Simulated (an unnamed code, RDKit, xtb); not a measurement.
# C5H8Cl2O: which of the isomers drawn lies lowest?, part 2 of 2

Which of a sample of isomers of C5H8Cl2O is the most stable in the gas at 298.15 K, and what are its properties? The sample is small against all isomers, and the most stable one of this formula need not be in it.

xtb, the unnamed code and PySCF; isolated molecules. The steps go on from the part before.

## Step 9: Energies at the top level

Single points at CCSD(T)/def2-SVP + MP2/def2-TZVPP - MP2/def2-SVP on the refined geometries decide the order.

c619a, CCSD(T)/def2-SVP:

input.yaml reads:

```yaml
crystal:
  periodic: [false, false, false]
  atoms:
    - {symbol: C, position_ang: [-2.465840, 1.015879, 0.944029]}
    - {symbol: C, position_ang: [-1.801482, -0.241230, 0.438192]}
    - {symbol: C, position_ang: [-0.405621, -0.579018, 1.012358]}
    - {symbol: C, position_ang: [0.629218, -0.422481, -0.113715]}
    - {symbol: C, position_ang: [-0.453614, -1.998241, 1.581118]}
    - {symbol: Cl, position_ang: [-1.656095, -2.085189, 2.929137]}
    - {symbol: Cl, position_ang: [1.150636, -2.564618, 2.162189]}
    - {symbol: O, position_ang: [-2.301553, -0.964233, -0.393074]}
    - {symbol: H, position_ang: [-2.687557, 0.889407, 2.017245]}
    - {symbol: H, position_ang: [-1.787068, 1.880419, 0.855573]}
    - {symbol: H, position_ang: [-3.395504, 1.203448, 0.391109]}
    - {symbol: H, position_ang: [-0.162923, 0.105509, 1.840466]}
    - {symbol: H, position_ang: [1.641637, -0.642660, 0.251028]}
    - {symbol: H, position_ang: [0.392513, -1.099612, -0.948496]}
    - {symbol: H, position_ang: [0.618034, 0.608525, -0.500868]}
    - {symbol: H, position_ang: [-0.794830, -2.711723, 0.822548]}
basis:
  gaussian: {orbitals: def2-SVP}
correlation: {method: ccsd_t, frozen_orbitals: {Cl: 5, H: 0, O: 1, C: 1}}
```

On the command line:

```console
$ dft run input.yaml --threads 4 --pin off --max-ram 7830MiB --events-out events.jsonl --progress --plain --runs-dir runs
```

The log of the run, shortened:

```text
Warning: RAYON_NUM_THREADS=4 ignored (pool sized by the plan → 4); use --threads N
Functional definition: HF
  name "HF"
[...]
1598 factors; integrals over basis functions are off by at most 1.4e-3 eV
[...]
mean field -32309.81266455 eV, -1187.3637150445 hartree, gradient 2.5e-6 eV, S^2 0.000000; 0 other end points of the search recorded, 0 dependent functions left out
16 core orbitals not correlated: weight in the atoms' cores, before any rotation towards them, 1.000 or more for the frozen orbitals, at most 0.000 for the correlated occupied ones
reference -32309.81266455 eV, -1187.3637150445 hartree; 24, 24 occupied and 120, 120 virtual orbitals, 1598 factors
second order -31.25414892 eV of doubles, -0.00000000 eV of singles
cycle   1  -32.25247933 eV  change    -1.0e0 eV  update   1.3e-1
[...]
cycle   9  -33.26578763 eV  change   -3.5e-5 eV  update   3.1e-5
perturbative correction -1.05981195 eV, -0.0389473709 hartree
Total energy: -32344.13826413 eV, -1188.6251575623 hartree
```

Wall time 41 s (4 threads of Arm Neoverse V2, shared host); peak memory 1.7 GiB.

## Step 10: c619a at MP2/def2-TZVPP

input.yaml, as its differences from that of step 9:

```diff
@@ -20,3 +20,6 @@
 basis:
-  gaussian: {orbitals: def2-SVP}
-correlation: {method: ccsd_t, frozen_orbitals: {Cl: 5, H: 0, O: 1, C: 1}}
+  gaussian:
+    orbitals: def2-TZVPP
+correlation:
+  method: mp2
+  frozen_orbitals: {Cl: 5, H: 0, O: 1, C: 1}
```

On the command line:

```console
$ dft run input.yaml --threads 4 --pin off --max-ram 7830MiB --events-out events.jsonl --progress --plain --runs-dir runs
```

The log of the run:

```text
Warning: RAYON_NUM_THREADS=4 ignored (pool sized by the plan → 4); use --threads N
Functional definition: HF
  name "HF"
  exchange = exact_x
  correlation = 0
2283 factors; integrals over basis functions are off by at most 9.5e-4 eV
mean field evaluation 1: about -32320.7773 eV, gradient 4.6e1 eV
mean field evaluation 2: about -32321.2040 eV, gradient 4.6e1 eV
mean field evaluation 4: about -32326.5748 eV, gradient 6.8e0 eV
mean field evaluation 8: about -32326.7318 eV, gradient 5.7e-1 eV
mean field evaluation 16: about -32326.7341 eV, gradient 3.0e-6 eV
mean field -32326.73406552 eV, -1187.9855650604 hartree, gradient 3.0e-6 eV, S^2 0.000000; 0 other end points of the search recorded, 0 dependent functions left out
16 core orbitals not correlated: weight in the atoms' cores, before any rotation towards them, 1.000 or more for the frozen orbitals, at most 0.000 for the correlated occupied ones
reference -32326.73406552 eV, -1187.9855650604 hartree; 24, 24 occupied and 342, 342 virtual orbitals, 2283 factors
second order -39.64139843 eV of doubles, -0.00000000 eV of singles
Total energy: -32366.37546394 eV, -1189.4423595826 hartree
```

It took 11 s on 4 threads of Arm Neoverse V2, shared host; peak memory 1.6 GiB.

## Step 11: c923a at CCSD(T)/def2-SVP

input.yaml reads:

```yaml
basis:
  gaussian: {orbitals: def2-SVP}
crystal:
  periodic: [false, false, false]
  atoms:
    - {symbol: C, position_ang: [-1.227233, -0.221283, 1.064271]}
    - {symbol: C, position_ang: [0.120955, 0.041459, 0.369604]}
    - {symbol: C, position_ang: [0.850112, 1.170609, 1.074427]}
    - {symbol: C, position_ang: [-0.048152, 0.282060, -1.136653]}
    - {symbol: C, position_ang: [1.242334, 0.343804, -1.943867]}
    - {symbol: Cl, position_ang: [0.867720, 0.676114, -3.673200]}
    - {symbol: Cl, position_ang: [2.194019, -1.186767, -1.795767]}
    - {symbol: O, position_ang: [1.314851, 2.145703, 0.537210]}
    - {symbol: H, position_ang: [-1.920736, 0.623516, 0.922267]}
    - {symbol: H, position_ang: [-1.097801, -0.374385, 2.147484]}
    - {symbol: H, position_ang: [-1.704376, -1.123753, 0.653716]}
    - {symbol: H, position_ang: [0.755542, -0.852819, 0.522454]}
    - {symbol: H, position_ang: [0.935271, 1.038663, 2.186493]}
    - {symbol: H, position_ang: [-0.567806, 1.240787, -1.298389]}
    - {symbol: H, position_ang: [-0.682703, -0.508800, -1.566487]}
    - {symbol: H, position_ang: [1.900057, 1.149666, -1.607391]}
correlation: {method: ccsd_t, frozen_orbitals: {Cl: 5, H: 0, O: 1, C: 1}}
```

On the command line:

```console
$ dft run input.yaml --threads 4 --pin off --max-ram 7830MiB --events-out events.jsonl --progress --plain --runs-dir runs
```

The log of the run, shortened:

```text
Warning: RAYON_NUM_THREADS=4 ignored (pool sized by the plan → 4); use --threads N
Functional definition: HF
  name "HF"
[...]
1597 factors; integrals over basis functions are off by at most 1.2e-3 eV
[...]
mean field -32309.62927742 eV, -1187.3569756918 hartree, gradient 1.9e-6 eV, S^2 0.000000; 0 other end points of the search recorded, 0 dependent functions left out
16 core orbitals not correlated: weight in the atoms' cores, before any rotation towards them, 1.000 or more for the frozen orbitals, at most 0.000 for the correlated occupied ones
reference -32309.62927742 eV, -1187.3569756918 hartree; 24, 24 occupied and 120, 120 virtual orbitals, 1597 factors
second order -31.19423549 eV of doubles, -0.00000000 eV of singles
cycle   1  -32.22953176 eV  change    -1.0e0 eV  update   1.3e-1
[...]
cycle   9  -33.23684098 eV  change   -2.6e-5 eV  update   4.2e-5
perturbative correction -1.04763326 eV, -0.0384998121 hartree
Total energy: -32343.91375165 eV, -1188.6169068811 hartree
```

It took 41 s on 4 threads of Arm Neoverse V2, shared host; peak memory 1.7 GiB.

## Step 12: Putting it together

Energies in kcal/mol from c619a; G adds the thermal terms to the CCSD(T)/def2-SVP + MP2/def2-TZVPP - MP2/def2-SVP energy. The columns left of the relaxed level are at the tight-binding geometries.

| label | SMILES | spin | GFN2-xTB | HF/STO-3G | r2SCAN-D4/def2-SVP | B3LYP/def2-SVP | HF/def2-SVP | MP2/def2-SVP | CCSD(T)/def2-SVP + MP2/def2-TZVPP - MP2/def2-SVP | G | share at equilibrium | T1 |
| --- | --- | --- | --- | --- | --- | --- | --- | --- | --- | --- | --- | --- |
| c619a | CC(=O)[C@H](C)C(Cl)Cl | singlet | 0.0 | 0.0 | 0.0 | 0.0 | 0.0 | 0.0 | 0.0 | 0.0 | 100.0 % | 0.012 |
| c923a | C[C@H](C=O)CC(Cl)Cl | singlet | 7.4 | 4.0 | 6.1 | 4.8 | 4.2 | 5.6 | 5.3 | 5.5 | < 0.1 % | 0.011 |
| c786a | O=C[C@H](CCl)CCCl | singlet | 9.6 | 0.9 | 7.0 | 5.1 | 2.6 | 7.0 | 5.6 | 5.9 | < 0.1 % | 0.011 |
| c770a | CC[C@H](C=O)C(Cl)Cl | singlet | 9.9 | 6.7 | 9.3 | 8.4 | 8.1 | 8.2 | 8.6 | 8.5 | < 0.1 % | 0.011 |
| c690a | Cl[C@@H]1COC[C@H](Cl)C1 | singlet | -7.6 | -25.9 | 8.7 | 9.7 | 8.6 | 12.1 | 8.0 | 11.8 | < 0.1 % | 0.009 |

Lowest found: c619a, `CC(=O)[C@H](C)C(Cl)Cl`, a singlet. Bond lengths: C1–C2 1.509 Å, C2–C3 1.547 Å, C3–C4 1.537 Å, C3–C5 1.530 Å, C5–Cl6 1.809 Å, C5–Cl7 1.798 Å, C2–O8 1.210 Å, C1–H9 1.103 Å, C1–H10 1.103 Å, C1–H11 1.098 Å, C3–H12 1.101 Å, C4–H13 1.098 Å, C4–H14 1.101 Å, C4–H15 1.101 Å, C5–H16 1.096 Å. Some angles: C1–C2–C3 117.1°, C1–C2–O8 123.1°, C3–C2–O8 119.8°, C2–C3–C4 108.3°, C2–C3–C5 108.2°, C4–C3–C5 112.8°, C3–C5–Cl6 110.0°, C3–C5–Cl7 112.6°, Cl6–C5–Cl7 109.7°, C2–C1–H9 108.6°.

```xyz
16

C    -2.4658    1.0159    0.9440
C    -1.8015   -0.2412    0.4382
C    -0.4056   -0.5790    1.0124
C     0.6292   -0.4225   -0.1137
C    -0.4536   -1.9982    1.5811
Cl   -1.6561   -2.0852    2.9291
Cl    1.1506   -2.5646    2.1622
O    -2.3016   -0.9642   -0.3931
H    -2.6876    0.8894    2.0172
H    -1.7871    1.8804    0.8556
H    -3.3955    1.2034    0.3911
H    -0.1629    0.1055    1.8405
H     1.6416   -0.6427    0.2510
H     0.3925   -1.0996   -0.9485
H     0.6180    0.6085   -0.5009
H    -0.7948   -2.7117    0.8225
```

## Step 13: Summary of results

What follows sums up all 2 parts.

| quantity | value |
| --- | --- |
| lowest structure found | CC(=O)[C@H](C)C(Cl)Cl, singlet |
| next finalist | C[C@H](C=O)CC(Cl)Cl, singlet, 5.5 kcal/mol higher in G |
| share at equilibrium, among the finalists | 100.0 % |
| funnel | 48 starts, 46 minima at GFN2-xTB, 18 screening runs, 6 relaxed, 5 ranked |

**Reading.** `CC(=O)[C@H](C)C(Cl)Cl` comes out lowest. Among the finalists first place is clear (5.5 kcal/mol); structures outside the list aren't covered. r2SCAN-D4/def2-SVP, B3LYP/def2-SVP, HF/def2-SVP and MP2/def2-SVP already put its bonding pattern lowest among the structures in one piece; GFN2-xTB and HF/STO-3G favour the singlet Cl[C@@H]1COC[C@H](Cl)C1. 30 minima inside the window were never screened. Lowest found is not proven lowest: the search is finite, and each finalist counts with one conformer. Only 14 drawn patterns were tried, so whole families of isomers are missing, and the result ranks this sample alone.
